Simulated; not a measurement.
# InW2: a trial structure relaxed

Aim: relax InW2 from this start, CuCl2 type (C2/m, No. 12), and see where it ends.

Method: DFT PBE, scalar-relativistic, plane waves, PAW.

1 further run of the same task is left out (it didn't finish).

## (1) Starting point

Symmetry: C2/m, No. 12, monoclinic system. Conventional cell: a = 6.643 Å, b = 3.175 Å, c = 6.384 Å, α = 90.00°, β = 119.50°, γ = 90.00°. In (site symmetry 2/m) is surrounded by 4 W at 2.18 Å. Around W (site symmetry m) lie 2 In at 2.18 Å.

Coordinates:

```xyz
3
Lattice="3.3213 -1.5873 0.0000 3.3213 1.5873 0.0000 -3.1441 0.0000 5.5561" Properties=species:S:1:pos:R:3 pbc="T T T"
In    0.0000    0.0000    0.0000
W     4.0920    0.0000    1.2746
W    -0.5935    0.0000    4.2815
```

## (2) Quick check of gap, pressure and forces

Input file input.yaml:

```yaml
crystal:
  lattice:
    - [3.3212946802, -1.5873304263, 0.0]
    - [3.3212946802, 1.5873304263, 0.0]
    - [-3.1441121386, 0.0, 5.5561231419]
  atoms:
    - { symbol: In, position: [0.0, 0.0, 0.0] }
    - { symbol: W, position: [0.7246, 0.7246, 0.2294] }
    - { symbol: W, position: [0.2754, 0.2754, 0.7706] }
basis:
  ecutwfc: 420
kpoints:
  mp_grid: { grid: [6, 6, 4] }
hamiltonian:
  xc: pbe
scf:
  occupations: { method: gaussian, width: 0.1 }
  lower_state_search: "off"
output:
  forces: true
  stress: true
  eigenvalues: true
```

The run is started by

```bash
$ dft run input.yaml --threads 1 --pin off --max-ram 2560MiB --backend cpu --events-out ev --progress --plain --runs-dir out
```

Output (excerpt; [...] marks lines left out):

```text
[...]
SCF converged after 6 iterations
Free energy (F): -26351.357551 eV
[...]
E sigma→0 (E₀):  -26351.349499 eV
Entropy (-TS):   -0.016103 eV (-5.368 meV/atom)
Fermi energy:    16.390278 eV
[...]
--- Forces (eV/Å), atoms counted from 1 ---
  atom   1  In    -0.00000000     0.00000000     0.00000000
  atom   2  W      8.03538328    -0.00000000    15.00452220
  atom   3  W     -8.03538328     0.00000000   -15.00452220
[...]
--- Stress (GPa, compression-positive) ---
       16.921659      -0.000000      61.125406
       -0.000000     137.589750      -0.000000
       61.125406      -0.000000      75.586636
  P = ⅓ Tr σ = 76.6993 GPa (766.993 kbar)
--- Band table (eV; the first three rows and the last of 47) ---
  k-point 0: bands = ["-57.8126", "-57.7875", "-22.4752", "-22.2247", "-22.1408", "-22.1215", "-22.1004", "-22.0768", "-0.1061", "-0.1051", "0.6420", "0.7551", "0.8060", "6.3053", "10.7911", "13.0148", "14.6391", "14.9038", "15.2331", "15.9065", "16.3294", "16.3888", "17.3091", "17.6205", [...]
[...]
```

It took 1.8 s on 1 thread of Intel Xeon 6975P-C (Granite Rapids), shared host; peak memory 0.39 GiB.

Read-out: pressure 76.7 GPa, largest force 17.02 eV/Å, gap on this mesh none (metal). Stress or forces are large, so a loose relaxation on a coarse mesh comes first.

## (3) Coarse relaxation

input.yaml: that of step 2 with these lines changed.

```diff
@@ -22 +22,6 @@
   eigenvalues: true
+relax:
+  adjacent_minimum: "off"
+  f_tol: 0.04
+  max_steps: 70
+  cell: { stress_tol: 0.4 }
```

The run is started by

```bash
$ dft run input.yaml --threads 1 --pin off --max-ram 2560MiB --backend cpu --events-out ev --progress --plain --runs-dir out
```

Output:

```text
Warning: RAYON_NUM_THREADS=1 ignored (pool sized by the plan → 1); use --threads N
Engine: dft, x86_64-unknown-linux-gnu
Pseudopotentials: kind: paw
Pseudopotential: In, paw, valence charge 13, recommended cutoff 420 eV (normal), In.paw
Pseudopotential: W, paw, valence charge 14, recommended cutoff 420 eV (normal), W.paw
Functional definition: PBE
  parameter kappa = 0.804
  parameter beta = 0.06672455060314922
  exchange = pbe_x(kappa = kappa, mu = beta*pi^2/3)
  correlation = pbe_c(beta = beta)
Crystal: 3 atoms, lattice volume = 58.584 Å³
Basis set: ecut = 420 eV, 1151 PW (Γ), exchange–correlation on 50×50×90 points (8 copies of the dense FFT grid, shifted against one another)
Bands: 25, of which v1, the nominal top of the filled ones, is band 21 counted from 1 (20 counted from 0)
Symmetry: 4 space group operations
Space group: C2/m (ITA 12), of the structure as read, at distance tolerance 3.9e-5 Å
k-points: 47 of 144
Non-local potential: In, projectors of the file, l = 0: 2, l = 1: 2, l = 2: 2, l = 3: 2
Non-local potential: W, projectors of the file, l = 0: 3, l = 1: 2, l = 2: 2, l = 3: 1
PAW form: soft (Blöchl's): semilocal exchange-correlation on the pseudo side does not see the compensation charge
PAW one-centre angular grid: In, 590 points (default); XC on 64 Gauss nodes
PAW one-centre angular grid: W, 590 points (default); XC on 64 Gauss nodes
Initial density: superposition of atomic densities (neutral atoms: chi_scale 0, normalization atom), corrected by the library's trained network
Initial wavefunctions: pseudopotential atomic-orbital guess
Functional: x = pbe(κ = 0.804, μ = 0.2195149727645171), c = pbe(β = 0.06672455060314922)
SCF iter   1: F=—  HF=-26351.367333 eV  |F-HF|=—  |Δ(HF+E_count)|=         —  Δρ=9.77e-3  dr2=4.12e-2  ethr=1.77e-3  ⟨swp⟩=5.9  Hψ=5240  notcnv=0
preconditioner: auto → Kerker (q_TF=auto, 2.571 Å⁻¹)  [metal: Δε(μ)=0.007 eV  Ē_g=9.482 eV  σ=0.100 eV  W_gap=0.04  n_scr=18 (ndim 8)  ℏωp=24.3 eV  f_vac=0.000  D(μ)=3.27/eV (n_scr^D=30)]
SCF iter   2: F=—  HF=-26351.359975 eV  |F-HF|=—  |Δ(HF+E_count)|=   7.36e-3  Δρ=5.32e-3  dr2=1.32e-2  ethr=1.00e-4  ⟨swp⟩=1.3  Hψ=1641  notcnv=0  defer=1
SCF iter   3: F=—  HF=-26351.357645 eV  |F-HF|=—  |Δ(HF+E_count)|=   2.33e-3  Δρ=9.93e-4  dr2=7.97e-4  ethr=3.21e-5  ⟨swp⟩=2.3  Hψ=1669  notcnv=0  defer=1
SCF iter   4: F=—  HF=-26351.357557 eV  |F-HF|=—  |Δ(HF+E_count)|=   8.78e-5  Δρ=2.69e-4  dr2=5.78e-5  ethr=1.94e-6  ⟨swp⟩=2.0  Hψ=1585  notcnv=0  defer=1
SCF iter   5: F=—  HF=-26351.357551 eV  |F-HF|=—  |Δ(HF+E_count)|=   5.90e-6  Δρ=6.05e-5  dr2=2.26e-6  ethr=1.41e-7  ⟨swp⟩=2.0  Hψ=1533  notcnv=0  defer=1
SCF iter   6: F=-26351.357551 eV  HF=-26351.357551 eV  |F-HF|=1.65e-9  |Δ(HF+E_count)|=   3.87e-8  Δρ=1.07e-5  dr2=5.53e-8  ethr=2.44e-10  ⟨swp⟩=5.2  Hψ=5545  notcnv=0
SCF 1 converged in 6 iterations: F = -26351.357551 eV  dr2 = 5.53e-8
relax step   1: F+E_penalty+E_count = -26351.35755110 eV  Δ(F+E_penalty+E_count) = +0.000e0 eV  max|allowed force component| = 1.500e1 eV/Å  Δτ_max = 0.0000 Å  P = +76.699 GPa  Ω = 58.584 Å³  (6 SCF iters, dr2 threshold 1.00e-7 eV, accepted)
Crystal: 3 atoms, lattice volume = 61.949 Å³
Basis set: ecut = 420 eV, 1219 PW (Γ), exchange–correlation on 50×50×90 points (8 copies of the dense FFT grid, shifted against one another)
Initial density: handed on by an earlier stage of this run
Initial wavefunctions: those handed on with the density
iter 1 solved again at ethr=1.20e-3 eV; its pass at ethr=3.10e-3 eV (dr2=4.94e-1 eV) is discarded
SCF iter   1: F=—  HF=-26358.252763 eV  |F-HF|=—  |Δ(HF+E_count)|=         —  Δρ=2.35e-2  dr2=4.94e-1  ethr=1.20e-3  ⟨swp⟩=1.0  Hψ=7398  notcnv=0
preconditioner: auto → Kerker (q_TF=auto, 2.547 Å⁻¹)  [metal: Δε(μ)=0.011 eV  Ē_g=8.690 eV  σ=0.100 eV  W_gap=0.06  n_scr=18 (ndim 8)  ℏωp=23.6 eV  f_vac=0.000  D(μ)=3.40/eV (n_scr^D=30)]
SCF iter   2: F=—  HF=-26358.174288 eV  |F-HF|=—  |Δ(HF+E_count)|=   7.85e-2  Δρ=1.32e-2  dr2=1.99e-1  ethr=1.20e-3  ⟨swp⟩=2.0  Hψ=1343  notcnv=0
SCF iter   3: F=—  HF=-26358.125584 eV  |F-HF|=—  |Δ(HF+E_count)|=   4.87e-2  Δρ=2.02e-3  dr2=7.60e-3  ethr=4.86e-4  ⟨swp⟩=2.0  Hψ=1730  notcnv=0
SCF iter   4: F=—  HF=-26358.123994 eV  |F-HF|=—  |Δ(HF+E_count)|=   1.59e-3  Δρ=5.28e-4  dr2=2.63e-4  ethr=1.85e-5  ⟨swp⟩=2.0  Hψ=1668  notcnv=0
SCF iter   5: F=—  HF=-26358.123963 eV  |F-HF|=—  |Δ(HF+E_count)|=   3.05e-5  Δρ=1.85e-4  dr2=3.24e-5  ethr=6.42e-7  ⟨swp⟩=2.0  Hψ=1666  notcnv=0
SCF iter   6: F=—  HF=-26358.123957 eV  |F-HF|=—  |Δ(HF+E_count)|=   6.05e-6  Δρ=5.67e-5  dr2=2.32e-6  ethr=7.91e-8  ⟨swp⟩=2.0  Hψ=1745  notcnv=0
SCF iter   7: F=-26358.123957 eV  HF=-26358.123957 eV  |F-HF|=1.16e-8  |Δ(HF+E_count)|=   1.67e-7  Δρ=1.48e-5  dr2=1.26e-7  ethr=7.32e-10  ⟨swp⟩=7.2  Hψ=5387  notcnv=0
SCF 2 converged in 7 iterations: F = -26358.123957 eV  dr2 = 1.26e-7
relax step   2: F+E_penalty+E_count = -26358.12395685 eV  Δ(F+E_penalty+E_count) = -6.766e0 eV  max|allowed force component| = 7.766e0 eV/Å  Δτ_max = 0.1949 Å  P = +18.946 GPa  Ω = 61.949 Å³  energy of the carried Pulay correction = -2.687e-3 eV  (7 SCF iters, dr2 threshold 3.00e-7 eV, accepted)
Crystal: 3 atoms, lattice volume = 60.073 Å³
Basis set: ecut = 420 eV, 1183 PW (Γ), exchange–correlation on 50×50×90 points (8 copies of the dense FFT grid, shifted against one another)
iter 1 solved again at ethr=5.89e-4 eV; its pass at ethr=3.10e-3 eV (dr2=2.42e-1 eV) is discarded
SCF iter   1: F=—  HF=-26361.202110 eV  |F-HF|=—  |Δ(HF+E_count)|=         —  Δρ=1.98e-2  dr2=2.41e-1  ethr=5.89e-4  ⟨swp⟩=1.0  Hψ=7105  notcnv=0
preconditioner: auto → Kerker (q_TF=auto, 2.560 Å⁻¹)  [metal: Δε(μ)=0.033 eV  Ē_g=8.666 eV  σ=0.100 eV  W_gap=0.18  n_scr=18 (ndim 8)  ℏωp=24.0 eV  f_vac=0.000  D(μ)=4.75/eV (n_scr^D=54)]
SCF iter   2: F=—  HF=-26361.172958 eV  |F-HF|=—  |Δ(HF+E_count)|=   2.92e-2  Δρ=1.15e-2  dr2=1.02e-1  ethr=5.88e-4  ⟨swp⟩=1.0  Hψ=1175  notcnv=0
SCF iter   3: F=—  HF=-26361.153003 eV  |F-HF|=—  |Δ(HF+E_count)|=   2.00e-2  Δρ=1.39e-3  dr2=2.22e-3  ethr=2.49e-4  ⟨swp⟩=2.0  Hψ=1678  notcnv=0
SCF iter   4: F=—  HF=-26361.152614 eV  |F-HF|=—  |Δ(HF+E_count)|=   3.89e-4  Δρ=3.39e-4  dr2=6.22e-5  ethr=5.41e-6  ⟨swp⟩=2.0  Hψ=1692  notcnv=0  defer=1
SCF iter   5: F=—  HF=-26361.152605 eV  |F-HF|=—  |Δ(HF+E_count)|=   9.43e-6  Δρ=8.91e-5  dr2=6.25e-6  ethr=1.52e-7  ⟨swp⟩=2.0  Hψ=1695  notcnv=0  defer=1
SCF iter   6: F=—  HF=-26361.152604 eV  |F-HF|=—  |Δ(HF+E_count)|=   1.28e-6  Δρ=2.76e-5  dr2=5.19e-7  ethr=1.52e-8  ⟨swp⟩=2.0  Hψ=1717  notcnv=0  defer=1
SCF iter   7: F=-26361.152603 eV  HF=-26361.152603 eV  |F-HF|=7.72e-9  |Δ(HF+E_count)|=   4.82e-8  Δρ=7.34e-6  dr2=3.33e-8  ethr=7.32e-10  ⟨swp⟩=5.7  Hψ=4770  notcnv=0
SCF 3 converged in 7 iterations: F = -26361.152603 eV  dr2 = 3.33e-8
relax step   3: F+E_penalty+E_count = -26361.15260348 eV  Δ(F+E_penalty+E_count) = -3.029e0 eV  max|allowed force component| = 5.972e0 eV/Å  Δτ_max = 0.1943 Å  P = +3.003 GPa  Ω = 60.073 Å³  energy of the carried Pulay correction = -1.208e-3 eV  (7 SCF iters, dr2 threshold 3.00e-7 eV, accepted)
[... from here on, the SCF cycles and remarks between the steps are left out ...]
relax step   4: F+E_penalty+E_count = -26363.44534566 eV  Δ(F+E_penalty+E_count) = -2.293e0 eV  max|allowed force component| = 3.827e0 eV/Å  Δτ_max = 0.1947 Å  P = -0.035 GPa  Ω = 57.837 Å³  energy of the carried Pulay correction = +6.174e-4 eV  (7 SCF iters, dr2 threshold 3.00e-7 eV, accepted)
relax step   5: F+E_penalty+E_count = -26364.21282510 eV  Δ(F+E_penalty+E_count) = -7.675e-1 eV  max|allowed force component| = 2.663e0 eV/Å  Δτ_max = 0.1948 Å  P = +14.339 GPa  Ω = 55.539 Å³  energy of the carried Pulay correction = +2.568e-3 eV  (7 SCF iters, dr2 threshold 3.00e-7 eV, accepted)
relax step   6: F+E_penalty+E_count = -26364.98623490 eV  Δ(F+E_penalty+E_count) = -7.734e-1 eV  max|allowed force component| = 9.254e-1 eV/Å  Δτ_max = 0.0703 Å  P = +8.763 GPa  Ω = 55.350 Å³  energy of the carried Pulay correction = +2.731e-3 eV  (6 SCF iters, dr2 threshold 3.00e-7 eV, accepted)
relax step   7: F+E_penalty+E_count = -26365.48390032 eV  Δ(F+E_penalty+E_count) = -4.977e-1 eV  max|allowed force component| = 4.652e-1 eV/Å  Δτ_max = 0.0406 Å  P = +6.906 GPa  Ω = 54.609 Å³  energy of the carried Pulay correction = +3.379e-3 eV  (6 SCF iters, dr2 threshold 3.00e-7 eV, accepted)
relax step   8: F+E_penalty+E_count = -26365.73057378 eV  Δ(F+E_penalty+E_count) = -2.467e-1 eV  max|allowed force component| = 7.022e-1 eV/Å  Δτ_max = 0.0246 Å  P = +2.404 GPa  Ω = 54.654 Å³  energy of the carried Pulay correction = +3.340e-3 eV  (6 SCF iters, dr2 threshold 3.00e-7 eV, accepted)
relax step   9: F+E_penalty+E_count = -26365.78868456 eV  Δ(F+E_penalty+E_count) = -5.811e-2 eV  max|allowed force component| = 1.302e-1 eV/Å  Δτ_max = 0.0452 Å  P = +0.103 GPa  Ω = 55.874 Å³  energy of the carried Pulay correction = +2.279e-3 eV  (6 SCF iters, dr2 threshold 3.00e-7 eV, accepted)
relax step  10: F+E_penalty+E_count = -26365.79073522 eV  Δ(F+E_penalty+E_count) = -2.051e-3 eV  max|allowed force component| = 1.029e-2 eV/Å  Δτ_max = 0.0058 Å  P = -0.015 GPa  Ω = 55.837 Å³  energy of the carried Pulay correction = +2.311e-3 eV  (6 SCF iters, dr2 threshold 3.00e-7 eV, accepted)
relax step  11: F+E_penalty+E_count = -26365.81576194 eV  Δ(F+E_penalty+E_count) = -2.503e-2 eV  max|allowed force component| = 8.083e-3 eV/Å  Δτ_max = 0.0000 Å  P = +0.667 GPa  Ω = 55.837 Å³  stress off target by 2.26e0 GPa  SCF on the basis re-selected at this cell (its energy is not comparable with the rows above)  (6 SCF iters)
relax step  12: F+E_penalty+E_count = -26365.81931543 eV  Δ(F+E_penalty+E_count) = -3.553e-3 eV  max|allowed force component| = 4.983e-2 eV/Å  Δτ_max = 0.0048 Å  P = -0.029 GPa  Ω = 56.065 Å³  energy of the carried Pulay correction = -8.470e-5 eV  (6 SCF iters, dr2 threshold 3.00e-7 eV, accepted)
relax step  13: F+E_penalty+E_count = -26365.81956161 eV  Δ(F+E_penalty+E_count) = -2.462e-4 eV  max|allowed force component| = 3.325e-3 eV/Å  Δτ_max = 0.0055 Å  P = -0.006 GPa  Ω = 56.103 Å³  energy of the carried Pulay correction = -9.904e-5 eV  (6 SCF iters, dr2 threshold 1.55e-7 eV, accepted)
iter 1 solved again at ethr=6.44e-8 eV; its pass at ethr=3.10e-3 eV (dr2=2.64e-5 eV) is discarded
SCF iter   1: F=—  HF=-26365.819646 eV  |F-HF|=—  |Δ(HF+E_count)|=         —  Δρ=6.65e-5  dr2=8.37e-8  ethr=6.44e-8  ⟨swp⟩=3.7  Hψ=8100  notcnv=0
preconditioner: auto → Kerker (q_TF=auto, 2.589 Å⁻¹)  [metal: Δε(μ)=0.022 eV  Ē_g=9.820 eV  σ=0.100 eV  W_gap=0.12  n_scr=16 (ndim 8)  ℏωp=24.8 eV  f_vac=0.000  D(μ)=3.37/eV (n_scr^D=36)]
SCF iter   2: F=—  HF=-26365.819656 eV  |F-HF|=—  |Δ(HF+E_count)|=   9.92e-6  Δρ=3.40e-5  dr2=2.26e-8  ethr=2.04e-10  ⟨swp⟩=2.7  Hψ=2087  notcnv=0
iter 3 did not close the SCF: its close was put off for the readings that it lacked (scf_convergence_deferred on its scf_iter line)
SCF iter   3: F=-26365.819657 eV  HF=-26365.819657 eV  |F-HF|=1.49e-10  |Δ(HF+E_count)|=   1.54e-6  Δρ=7.22e-7  dr2=9.46e-11  ethr=5.52e-11  ⟨swp⟩=2.0  Hψ=2075  notcnv=0
iter 4 did not close the SCF: its close was put off for the readings that it lacked (scf_convergence_deferred on its scf_iter line)
SCF iter   4: F=-26365.819657 eV  HF=-26365.819657 eV  |F-HF|=1.46e-11  |Δ(HF+E_count)|=  2.07e-10  Δρ=1.59e-7  dr2=9.45e-12  ethr=1.00e-12  ⟨swp⟩=1.0  Hψ=1175  notcnv=0
iter 5 did not close the SCF: its close was put off for the readings that it lacked (scf_convergence_deferred on its scf_iter line)
SCF iter   5: F=-26365.819657 eV  HF=-26365.819657 eV  |F-HF|=0.00e0  |Δ(HF+E_count)|=  3.64e-12  Δρ=1.82e-8  dr2=3.36e-13  ethr=1.00e-12  ⟨swp⟩=1.0  Hψ=1175  notcnv=0
iter 6 did not close the SCF: its close was put off for the readings that it lacked (scf_convergence_deferred on its scf_iter line)
SCF iter   6: F=-26365.819657 eV  HF=-26365.819657 eV  |F-HF|=3.64e-12  |Δ(HF+E_count)|=  1.46e-11  Δρ=3.75e-9  dr2=7.73e-15  ethr=1.00e-12  ⟨swp⟩=1.0  Hψ=1175  notcnv=0
SCF iter   7: F=-26365.819657 eV  HF=-26365.819657 eV  |F-HF|=3.64e-12  |Δ(HF+E_count)|=  1.09e-11  Δρ=7.30e-10  dr2=3.23e-16  ethr=1.00e-12  ⟨swp⟩=1.0  Hψ=2538  notcnv=0
SCF 14 converged in 7 iterations: F = -26365.819657 eV  dr2 = 3.23e-16
relax step  14: F+E_penalty+E_count = -26365.81965750 eV  Δ(F+E_penalty+E_count) = -9.589e-5 eV  max|allowed force component| = 3.335e-3 eV/Å  Δτ_max = 0.0000 Å  P = -0.007 GPa  Ω = 56.103 Å³  stress off target by 4.10e-2 GPa  SCF on the basis re-selected at this cell (its energy is not comparable with the rows above)  (7 SCF iters)
basis re-selected at this cell: Δ(F+E_penalty+E_count) = -9.589e-5 eV, ΔP = -0.001 GPa vs the last step (what re-selecting the basis moved, of the pressure what is left beyond the Pulay correction that the steps carried, after the strain that the cell walked since its last selection, with what the two solves' SCF thresholds leave and, on support functions, any second-order correction that the steps lacked; it is no measure of the basis error at this ecutwfc). This SCF's stress stands 4.10e-2 GPa from its target on what of the cell is left free (relax.cell.stress_tol is 4.00e-1 GPa) and its largest allowed force component is 3.33e-3 eV/Å (relax.f_tol is 4.00e-2 eV/Å): within both
SCF converged after 7 iterations
Free energy (F): -26365.819657 eV
Harris-Foulkes:  -26365.819657 eV  (|F-HF|=3.64e-12)
Internal energy: -26365.802801 eV  (E = F + TS)
E sigma→0 (E₀):  -26365.811229 eV
Entropy (-TS):   -0.016857 eV (-5.619 meV/atom)
Fermi energy:    17.442455 eV
--- Per-component energies (eV) ---
  E_band       = -225.421218
  E_kinetic    = 1142.122869
  E_local      = -2502.383623  (includes V_loc(G=0)·N_el)
  E_nonlocal   = 370.390310
  E_hartree    = 946.900757
  E_xc         = -748.207153
  E_vxc        = -575.773386  (∫ρ·V_xc dr)
  E_paw        = -21280.158608  (= ΣΔE_a)
  E_vpaw       = -553.578807  (= ΣTr[D̂ρ^β])
  E_aug_tail   = -0.000096  (compensation charges beyond the density's cutoff)
  E_ewald      = -4294.467258
  E_smearing   = -0.016857  (= −TS)
  E_closure    = 0.000000  (closes the sum)
  Σ components = -26365.819657   (vs F -26365.819657, Δ=0.00e0)
--- Forces (eV/Å), atoms counted from 1 ---
  atom   1  In     0.00000000     0.00000000     0.00000000
  atom   2  W      0.00333478     0.00000000     0.00325707
  atom   3  W     -0.00333478     0.00000000    -0.00325707
  max |Σ_I F_I| component: 0.00e0 eV/Å
--- Stress (GPa, compression-positive) ---
       -0.027013       0.000000       0.005230
        0.000000      -0.033790       0.000000
        0.005230       0.000000       0.040595
  P = ⅓ Tr σ = -0.0067 GPa (-0.067 kbar)
--- Band table (eV; the first three rows and the last of 47) ---
  k-point 0: bands = ["-56.2966", "-56.1025", "-21.0690", "-20.4567", "-20.4177", "-20.0863", "-20.0737", "-20.0026", "2.7227", "2.7599", "2.7648", "3.1460", "3.1465", "7.5322", "11.6996", "11.7593", "14.3487", "16.0206", "16.0332", "16.0430", "16.0495", "19.3734", "19.5579", "19.7105", "21.3384"]
  k-point 1: bands = ["-56.2966", "-56.1025", "-21.0685", "-20.4567", "-20.4177", "-20.0864", "-20.0738", "-20.0033", "2.7239", "2.7600", "2.7650", "3.1458", "3.1463", "7.7625", "10.3894", "12.4546", "15.1305", "16.0308", "16.0448", "16.0452", "16.0676", "19.4283", "19.4972", "19.6338", "21.3603"]
  k-point 2: bands = ["-56.2966", "-56.1025", "-21.0679", "-20.4567", "-20.4176", "-20.0864", "-20.0738", "-20.0039", "2.7251", "2.7602", "2.7651", "3.1457", "3.1462", "8.1227", "9.5781", "12.5882", "15.9011", "16.0411", "16.0596", "16.0681", "16.0928", "19.4039", "19.5588", "19.6758", "21.3807"]
  k-point 46: bands = ["-56.2012", "-56.1501", "-21.0776", "-21.0149", "-20.6055", "-20.1221", "-20.0917", "-20.0800", "2.4926", "2.7746", "3.0644", "3.1612", "3.2909", "12.5622", "12.8113", "13.5914", "13.6372", "14.1955", "16.2743", "17.3404", "18.0330", "19.7877", "19.9117", "20.5434", "21.1749"]
--- Relaxed structure (12 steps of the walk, 12 accepted, 2 SCFs on fresh bases) ---
  F+E_penalty+E_count = -26365.81965750 eV   max|allowed force component| = 3.335e-3 eV/Å   (the final SCF, on the basis selected at the relaxed cell)
  cell:  # Å, volume = 56.1026 Å³
    - [2.6752128997021902, -1.5450870715845615, 0.1679268824403707]
    - [2.6752128997021902, 1.5450870715845615, 0.16792688244037055]
    - [-2.2515758563069093, -2.418010044309086e-16, 6.645098055352853]
  atoms:
    - { symbol: In, position: [9.62267215230574e-19, 9.62267215230574e-19, 1.665164414512807e-18] }
    - { symbol: W, position: [0.7900192909336119, 0.7900192909336117, 0.3640291371703023] }
    - { symbol: W, position: [0.2099807090663881, 0.20998070906638822, 0.6359708628296972] }
```

It took 28 s on 1 thread of Intel Xeon 6975P-C (Granite Rapids), shared host; peak memory 0.41 GiB.

Relaxation path:

```csv
step,E - E(step 1) (eV/cell),largest force component (eV/Å),pressure (GPa),volume (Å³)
1,0.0000,15.0045,76.70,58.58
2,-6.7664,7.7665,18.95,61.95
3,-9.7951,5.9725,3.00,60.07
4,-12.0878,3.8272,-0.03,57.84
5,-12.8553,2.6632,14.34,55.54
6,-13.6287,0.9254,8.76,55.35
7,-14.1263,0.4652,6.91,54.61
8,-14.3730,0.7022,2.40,54.65
9,-14.4311,0.1302,0.10,55.87
10,-14.4332,0.0103,-0.02,55.84
11,-14.4582,0.0081,0.67,55.84
12,-14.4618,0.0498,-0.03,56.06
13,-14.4620,0.0033,-0.01,56.10
14,-14.4621,0.0033,-0.01,56.10
```

Step 1 is the start. Steps 11, 14 each repeat the geometry before them on a plane-wave basis chosen anew, so the energy can jump there without any move.

Lengths and angles in the start's conventional setting:

|  | before | after | change |
| --- | --- | --- | --- |
| a (Å) | 6.643 | 5.361 | -19.3 % |
| b (Å) | 3.175 | 3.090 | -2.7 % |
| c (Å) | 6.384 | 7.016 | +9.9 % |
| β (°) | 119.50 | 105.13 | -12.0 % |
| volume (Å³/atom) | 19.53 | 18.70 | -4.2 % |
| shortest distance (Å) | 2.177 | 2.543 | +16.8 % |
| space group (0.01 Å) | C2/m | C2/m | same |

Forces and stress were held to the start's 4 operations: a distortion of lower symmetry was not tested.

[end of part 1 of 2]
